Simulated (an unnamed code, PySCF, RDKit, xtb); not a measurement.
# C6H4FNO: ranking a sample of isomers, part 2 of 2

Which of a sample of isomers of C6H4FNO is the most stable in the gas at 298.15 K, and what are its properties? The sample is small against all isomers, and the most stable one of this formula need not be in it.

xtb, the unnamed code and PySCF; isolated molecules. Earlier steps stand in the parts before.

### 12 The ranking

Energies in kcal/mol from c610a; G adds the thermal terms to the CCSD(T)/def2-SVP + MP2/def2-TZVPP - MP2/def2-SVP energy. The columns left of the relaxed level are at the tight-binding geometries.

| label | SMILES | spin | GFN2-xTB | HF/STO-3G | r2SCAN-D4/def2-SVP | B3LYP/def2-SVP | HF/def2-SVP | MP2/def2-SVP | CCSD(T)/def2-SVP + MP2/def2-TZVPP - MP2/def2-SVP | G | share at equilibrium | T1 |
| --- | --- | --- | --- | --- | --- | --- | --- | --- | --- | --- | --- | --- |
| c610a | Fc1cc2occc2[nH]1 | singlet | 0.0 | 0.0 | 0.0 | 0.0 | 0.0 | 0.0 | 0.0 | 0.0 | 51.6 % | 0.013 |
| c326a | N#CC1=COC=C(F)C1 | singlet | 36.8 | 8.0 | 16.0 | 10.0 | -3.0 | 8.7 | 3.0 | 0.0 | 48.4 % | 0.014 |
| c722a | FCC#Cc1cnco1 | singlet | 36.7 | 36.4 | 34.1 | 26.2 | 18.7 | 26.1 | 21.4 | 17.2 | < 0.1 % | 0.014 |

Lowest found: c610a, `Fc1cc2occc2[nH]1`, a singlet. Bond lengths: C1–C2 1.381 Å, C2–C3 1.426 Å, C4–C5 1.373 Å, C3–C6 1.385 Å, C5–C6 1.430 Å, C1–F7 1.327 Å, C1–N8 1.377 Å, C6–N8 1.383 Å, C3–O9 1.354 Å, C4–O9 1.372 Å, C2–H10 1.086 Å, C4–H11 1.086 Å, C5–H12 1.087 Å, N8–H13 1.011 Å. Some angles: C1–C2–C3 102.7°, C2–C1–F7 129.1°, C2–C1–N8 112.6°, F7–C1–N8 118.3°, C2–C3–C6 110.6°, C2–C3–O9 138.9°, C6–C3–O9 110.5°, C4–C5–C6 104.2°, C5–C4–O9 112.4°, C3–C6–C5 107.1°.

```xyz
13

C    -0.7451    2.1751    1.7798
C    -1.2540    1.4843    0.6974
C    -0.4761    0.2896    0.6933
C     0.6375   -1.5739    0.5743
C     1.1748   -0.9242    1.6584
C     0.4392    0.3004    1.7324
F    -1.0981    3.3621    2.2569
N     0.2666    1.4908    2.4151
O    -0.3651   -0.8529   -0.0240
H    -2.0528    1.8129    0.0397
H     0.8615   -2.5345    0.1189
H     1.9783   -1.2934    2.2913
H     0.7655    1.8295    3.2269
```

### 13 Density, orbitals and dipole (PBE0/def2-SVPD)

input.yaml reads:

```yaml
crystal:
  periodic: [false, false, false]
  atoms:
    - {symbol: C, position_ang: [-0.745052, 2.175091, 1.779800]}
    - {symbol: C, position_ang: [-1.254015, 1.484307, 0.697363]}
    - {symbol: C, position_ang: [-0.476059, 0.289614, 0.693330]}
    - {symbol: C, position_ang: [0.637469, -1.573882, 0.574290]}
    - {symbol: C, position_ang: [1.174768, -0.924187, 1.658410]}
    - {symbol: C, position_ang: [0.439229, 0.300420, 1.732389]}
    - {symbol: F, position_ang: [-1.098093, 3.362085, 2.256936]}
    - {symbol: N, position_ang: [0.266579, 1.490838, 2.415129]}
    - {symbol: O, position_ang: [-0.365126, -0.852924, -0.023964]}
    - {symbol: H, position_ang: [-2.052751, 1.812906, 0.039723]}
    - {symbol: H, position_ang: [0.861496, -2.534480, 0.118873]}
    - {symbol: H, position_ang: [1.978320, -1.293419, 2.291308]}
    - {symbol: H, position_ang: [0.765504, 1.829502, 3.226944]}
basis:
  gaussian:
    orbitals: def2-SVPD
hamiltonian:
  xc: pbe0
output:
  forces: true
  orbitals: {seedname: orbitals}
```

On the command line:

```
$ dft run input.yaml --threads 4 --pin off --max-ram 7830MiB --events-out events.jsonl --progress --plain --runs-dir runs
```

What it wrote, shortened:

```text
Warning: RAYON_NUM_THREADS=4 ignored (pool sized by the plan → 4); use --threads N
Functional definition: PBE0
  name "PBE0"
[...]
1815 factors; their error is unknown
[...]
mean field -12517.25115595 eV, -460.0004954835 hartree, gradient 2.1e-5 eV, S^2 0.000000; 0 other end points of the search recorded, 0 dependent functions left out
[...]
reference -12517.25119524 eV, -460.0004969274 hartree; 32, 32 occupied and 186, 186 virtual orbitals, 1815 factors
[...]
Atom 8 at    -0.365126    -0.852924    -0.023964 Å, force     0.173603     0.108213     0.277033 eV/Å
Atom 9 at    -2.052751     1.812906     0.039723 Å, force     0.024307    -0.008256     0.021304 eV/Å
Atom 10 at     0.861496    -2.534480     0.118873 Å, force    -0.008059     0.059242     0.034149 eV/Å
Atom 11 at     1.978320    -1.293419     2.291308 Å, force    -0.032809    -0.000619    -0.036854 eV/Å
Atom 12 at     0.765504     1.829502     3.226944 Å, force    -0.086119    -0.069557    -0.148327 eV/Å
Dipole moment:     0.318456    -0.047623     0.323701 e Å
```

Wall time 6.6 s (4 threads of Arm Neoverse V2, shared host); peak memory 0.73 GiB.

### 14 Electronic excitations (TD-PBE0/def2-SVPD)

An in-house driver calls PySCF's response routines at TD-PBE0/def2-SVPD; it has no typed input.

What it wrote:

```text
coarse grid: 12232 points
cycle   1  E = -459.8610062865  dE =  1.988e+00  |g| = 5.795e-01  |ddm| = 7.161e+00
cycle   2  E = -459.7833070483  dE =  7.770e-02  |g| = 8.456e-01  |ddm| = 1.903e+00
cycle   3  E = -459.9290012830  dE = -1.457e-01  |g| = 1.416e-01  |ddm| = 1.262e+00
cycle   4  E = -459.9329851182  dE = -3.984e-03  |g| = 5.769e-02  |ddm| = 3.342e-01
cycle   5  E = -459.9337069116  dE = -7.218e-04  |g| = 1.861e-02  |ddm| = 1.198e-01
cycle   6  E = -459.9337894317  dE = -8.252e-05  |g| = 4.532e-03  |ddm| = 4.827e-02
cycle   7  E = -459.9337934040  dE = -3.972e-06  |g| = 1.702e-03  |ddm| = 9.288e-03
final grid: 122544 points
cycle   8  E = -460.0004960093  dE = -2.700e-05  |g| = 9.399e-03  |ddm| = 1.296e-01
cycle   9  E = -460.0004636267  dE =  3.238e-05  |g| = 1.593e-02  |ddm| = 3.120e-02
cycle  10  E = -460.0005132432  dE = -4.962e-05  |g| = 1.781e-03  |ddm| = 2.123e-02
cycle  11  E = -460.0005140423  dE = -7.990e-07  |g| = 3.713e-04  |ddm| = 4.037e-03
cycle  12  E = -460.0005140727  dE = -3.040e-08  |g| = 1.195e-04  |ddm| = 8.643e-04
cycle  13  E = -460.0005140759  dE = -3.201e-09  |g| = 2.196e-05  |ddm| = 2.789e-04
cycle  14  E = -460.0005140759  dE = -7.810e-11  |g| = 1.239e-05  |ddm| = 7.668e-05
converged SCF energy = -460.0005140759

Static polarisability (au): isotropic 76.947, principal 46.400 76.614 107.826

Singlet excitations
state   eV       nm        f      main configurations
  1   5.3351    232.4   0.00219   H->L+1 0.98
  2   5.3712    230.8   0.33616   H->L 0.96
  3   5.8351    212.5   0.00778   H->L+2 0.69, H->L+3 0.27
  4   5.9672    207.8   0.00080   H->L+3 0.69, H->L+2 0.28
  5   6.1591    201.3   0.01869   H-1->L 0.59, H->L+4 0.29, H->L+8 0.08
  6   6.2851    197.3   0.03553   H->L+4 0.62, H-1->L 0.26
  7   6.5599    189.0   0.00035   H->L+5 0.97
  8   6.6063    187.7   0.00177   H-1->L+1 0.97

Triplet excitations (Tamm-Dancoff, eV): 3.4891 4.7762 5.1320
```

The roots found:

| excited state | energy (eV) | strength |
| --- | --- | --- |
| 1 | 5.335 | 0.0022 |
| 2 | 5.371 | 0.3362 |
| 3 | 5.835 | 0.0078 |
| 4 | 5.967 | 0.0008 |
| 5 | 6.159 | 0.0187 |
| 6 | 6.285 | 0.0355 |
| 7 | 6.560 | 0.0003 |
| 8 | 6.606 | 0.0018 |

### 15 NMR shieldings (GIAO PBE0/pcSseg-1)

An in-house driver calls PySCF's response routines at GIAO PBE0/pcSseg-1; it has no typed input.

What it wrote:

```text
coarse grid: 12232 points
cycle   1  E = -460.1152516567  dE =  2.068e+00  |g| = 6.102e-01  |ddm| = 3.682e+00
cycle   2  E = -460.0376936532  dE =  7.756e-02  |g| = 8.823e-01  |ddm| = 1.150e+00
cycle   3  E = -460.1861840386  dE = -1.485e-01  |g| = 1.435e-01  |ddm| = 7.500e-01
cycle   4  E = -460.1900942801  dE = -3.910e-03  |g| = 5.974e-02  |ddm| = 1.629e-01
cycle   5  E = -460.1908449208  dE = -7.506e-04  |g| = 1.899e-02  |ddm| = 6.560e-02
cycle   6  E = -460.1909283101  dE = -8.339e-05  |g| = 4.369e-03  |ddm| = 1.929e-02
cycle   7  E = -460.1909317700  dE = -3.460e-06  |g| = 1.756e-03  |ddm| = 4.471e-03
final grid: 122544 points
cycle   8  E = -460.2586516684  dE = -2.916e-05  |g| = 1.018e-02  |ddm| = 3.601e-02
cycle   9  E = -460.2586162644  dE =  3.540e-05  |g| = 1.714e-02  |ddm| = 1.764e-02
cycle  10  E = -460.2586706479  dE = -5.438e-05  |g| = 1.882e-03  |ddm| = 1.258e-02
cycle  11  E = -460.2586714993  dE = -8.514e-07  |g| = 4.028e-04  |ddm| = 2.020e-03
cycle  12  E = -460.2586715327  dE = -3.340e-08  |g| = 1.349e-04  |ddm| = 4.324e-04
cycle  13  E = -460.2586715368  dE = -4.025e-09  |g| = 2.316e-05  |ddm| = 1.266e-04
cycle  14  E = -460.2586715368  dE = -8.254e-11  |g| = 1.317e-05  |ddm| = 2.473e-05
converged SCF energy = -460.2586715368

GIAO shielding tensors (ppm)
atom      isotropic    diamagn.    paramagn.     s11        s22        s33       span
  0 C       28.237     253.478    -225.241    -27.180     46.287     65.603     92.783
  1 C      106.514     250.981    -144.467     64.999     90.643    163.901     98.902
  2 C       34.989     250.111    -215.123    -15.207     21.042     99.131    114.338
  3 C       37.556     249.857    -212.301    -29.775     46.771     95.671    125.446
  4 C       81.639     254.220    -172.582      3.439     80.717    160.760    157.321
  5 C       67.237     264.695    -197.458      3.659     65.951    132.102    128.443
  6 F      313.111     467.224    -154.114    259.244    327.657    352.432     93.187
  7 N      134.336     334.397    -200.061     82.301    146.584    174.122     91.821
  8 O       78.640     396.182    -317.542    -44.729     12.542    268.106    312.835
  9 H       25.384      29.083      -3.699     21.372     25.761     29.021      7.649
 10 H       23.899      29.695      -5.796     20.391     24.806     26.500      6.109
 11 H       24.819      30.054      -5.235     21.893     25.560     27.004      5.111
 12 H       24.381      29.988      -5.607     17.308     24.131     31.705     14.397
```

Isotropic shieldings, averaged over atoms that the bond graph makes equivalent (absolute, not shifts):

| atoms | shielding (ppm) |
| --- | --- |
| C1 | 28.2 |
| C2 | 106.5 |
| C3 | 35.0 |
| C4 | 37.6 |
| C5 | 81.6 |
| C6 | 67.2 |
| F7 | 313.1 |
| N8 | 134.3 |
| O9 | 78.6 |
| H10 | 25.38 |
| H11 | 23.90 |
| H12 | 24.82 |
| H13 | 24.38 |

### 16 The cation at the same geometry (PBE0/def2-SVPD)

Edit input.yaml of step 13 so:

```diff
@@ -10,3 +10,3 @@
     - {symbol: F, position_ang: [-1.098093, 3.362085, 2.256936]}
-    - {symbol: N, position_ang: [0.266579, 1.490838, 2.415129]}
+    - {symbol: "N", position_ang: [0.266579, 1.490838, 2.415129]}
     - {symbol: O, position_ang: [-0.365126, -0.852924, -0.023964]}
@@ -17,8 +17,5 @@
 basis:
-  gaussian:
-    orbitals: def2-SVPD
-hamiltonian:
-  xc: pbe0
-output:
-  forces: true
-  orbitals: {seedname: orbitals}
+  gaussian: {orbitals: def2-SVPD}
+total_charge: 1
+magnetization: {spin_polarized: true, initial_magnetization: 1}
+hamiltonian: {xc: {name: PBE0}}
```

On the command line:

```
$ dft run input.yaml --threads 4 --pin off --max-ram 7830MiB --events-out events.jsonl --progress --plain --runs-dir runs
```

What it wrote, shortened:

```text
Warning: RAYON_NUM_THREADS=4 ignored (pool sized by the plan → 4); use --threads N
Functional definition: PBE0
  name "PBE0"
[...]
1815 factors; their error is unknown
[...]
mean field -12509.60724923 eV, -459.7195870930 hartree, gradient 4.4e-5 eV, S^2 0.769586; 0 other end points of the search recorded, 0 dependent functions left out
reference -12509.60728946 eV, -459.7195885713 hartree; 32, 31 occupied and 186, 187 virtual orbitals, 1815 factors
Total energy: -12509.60728946 eV, -459.7195885713 hartree
```

Wall time 9.6 s (4 threads of Arm Neoverse V2, shared host); peak memory 0.91 GiB.

Difference from the parent: 7.64 eV.

### 17 The anion at the same geometry (PBE0/def2-SVPD)

Edit input.yaml of step 16 so:

```diff
@@ -17,5 +17,11 @@
 basis:
-  gaussian: {orbitals: def2-SVPD}
-total_charge: 1
-magnetization: {spin_polarized: true, initial_magnetization: 1}
-hamiltonian: {xc: {name: PBE0}}
+  gaussian:
+    orbitals: def2-SVPD
+total_charge: -1
+scf:
+  lower_state_search: off
+hamiltonian:
+  xc: pbe0
+magnetization:
+  spin_polarized: true
+  initial_magnetization: 1
```

On the command line:

```
$ dft run input.yaml --threads 4 --pin off --max-ram 7830MiB --events-out events.jsonl --progress --plain --runs-dir runs
```

What it wrote, shortened:

```text
Warning: RAYON_NUM_THREADS=4 ignored (pool sized by the plan → 4); use --threads N
Functional definition: PBE0
  name "PBE0"
[...]
1815 factors; their error is unknown
[...]
a density is far from that of the atoms, so the factors are made again for it
2218 factors; integrals over basis functions are off by at most 7.6e-4 eV
mean field -12515.54837839 eV, -459.9379195625 hartree, gradient 2.5e-6 eV, S^2 0.750469; 0 other end points of the search recorded, 0 dependent functions left out
reference -12515.54842077 eV, -459.9379211199 hartree; 33, 32 occupied and 185, 186 virtual orbitals, 2218 factors
Total energy: -12515.54842077 eV, -459.9379211199 hartree
Checks for a lower state left out: stability, starts, cluster_reference, orbital_swaps, neighbouring_geometries, increment
```

It took 18 s on 4 threads of Arm Neoverse V2, shared host; peak memory 0.92 GiB.

Parent less the species with the added electron: -1.70 eV. The extra electron isn't bound at this geometry, so the number measures the basis, not the molecule.

### 18 The triplet at the same geometry (PBE0/def2-SVPD)

Edit input.yaml of step 17 so:

```diff
@@ -10,3 +10,3 @@
     - {symbol: F, position_ang: [-1.098093, 3.362085, 2.256936]}
-    - {symbol: "N", position_ang: [0.266579, 1.490838, 2.415129]}
+    - {symbol: N, position_ang: [0.266579, 1.490838, 2.415129]}
     - {symbol: O, position_ang: [-0.365126, -0.852924, -0.023964]}
@@ -17,11 +17,4 @@
 basis:
-  gaussian:
-    orbitals: def2-SVPD
-total_charge: -1
-scf:
-  lower_state_search: off
-hamiltonian:
-  xc: pbe0
-magnetization:
-  spin_polarized: true
-  initial_magnetization: 1
+  gaussian: {orbitals: def2-SVPD}
+magnetization: {spin_polarized: true, initial_magnetization: 2}
+hamiltonian: {xc: {name: PBE0}}
```

On the command line:

```
$ dft run input.yaml --threads 4 --pin off --max-ram 7830MiB --events-out events.jsonl --progress --plain --runs-dir runs
```

What it wrote, shortened:

```text
Warning: RAYON_NUM_THREADS=4 ignored (pool sized by the plan → 4); use --threads N
Functional definition: PBE0
  name "PBE0"
[...]
1815 factors; their error is unknown
[...]
mean field -12513.70607185 eV, -459.8702160457 hartree, gradient 2.0e-5 eV, S^2 2.016713; 4 other end points of the search recorded, 0 dependent functions left out
reference -12513.70611137 eV, -459.8702174982 hartree; 33, 31 occupied and 185, 187 virtual orbitals, 1815 factors
Total energy: -12513.70611137 eV, -459.8702174982 hartree
```

Run time: 14 s. Hardware: 4 threads of Arm Neoverse V2, shared host; peak memory 0.92 GiB.

It lies 3.55 eV above the singlet.

### 19 Summary of results

This closing draws on all 2 parts.

```
                                           quantity                                                                    value
                             lowest structure found                                                Fc1cc2occc2[nH]1, singlet
                                      next finalist                      N#CC1=COC=C(F)C1, singlet, 0.0 kcal/mol higher in G
          share at equilibrium, among the finalists                                                                   51.6 %
                                             funnel  23 starts, 23 minima at GFN2-xTB, 7 screening runs, 3 relaxed, 3 ranked
                     dipole moment (PBE0/def2-SVPD)                                                                   2.19 D
                       HOMO energy (PBE0/def2-SVPD)                                                                 -5.75 eV
                       LUMO energy (PBE0/def2-SVPD)                                                                  0.11 eV
                     HOMO–LUMO gap (PBE0/def2-SVPD)                                                                  5.85 eV
              lowest excitation (TD-PBE0/def2-SVPD)                                                      5.34 eV (f = 0.002)
       strongest of the states computed, same level                                                      5.37 eV (f = 0.336)
lowest triplet excitation, same level, Tamm-Dancoff                                                                  3.49 eV
                         vertical ionisation energy                                                                  7.64 eV
                         vertical electron affinity                       -1.70 eV (unbound: the value depends on the basis)
                      vertical triplet less singlet                                                                 +3.55 eV
```

What this shows: The lowest structure found is `Fc1cc2occc2[nH]1`. Its margin of 0.0 kcal/mol is inside the likely error of CCSD(T)/def2-SVP + MP2/def2-TZVPP - MP2/def2-SVP with harmonic terms (about 1.5 kcal/mol), so the order of the first two is not settled. GFN2-xTB, HF/STO-3G, r2SCAN-D4/def2-SVP, B3LYP/def2-SVP and MP2/def2-SVP already put its bonding pattern lowest among the structures in one piece; HF/def2-SVP favours the singlet N#CC1=COC=C(F)C1. The search is not exhaustive (a finite list of starts, one conformer a finalist), so a lower isomer can't be ruled out. Only 14 drawn patterns were tried, so whole families of isomers are missing, and the result ranks this sample alone. The lowest isomer need not be the one that is made and kept in a bottle, which depends on barriers.
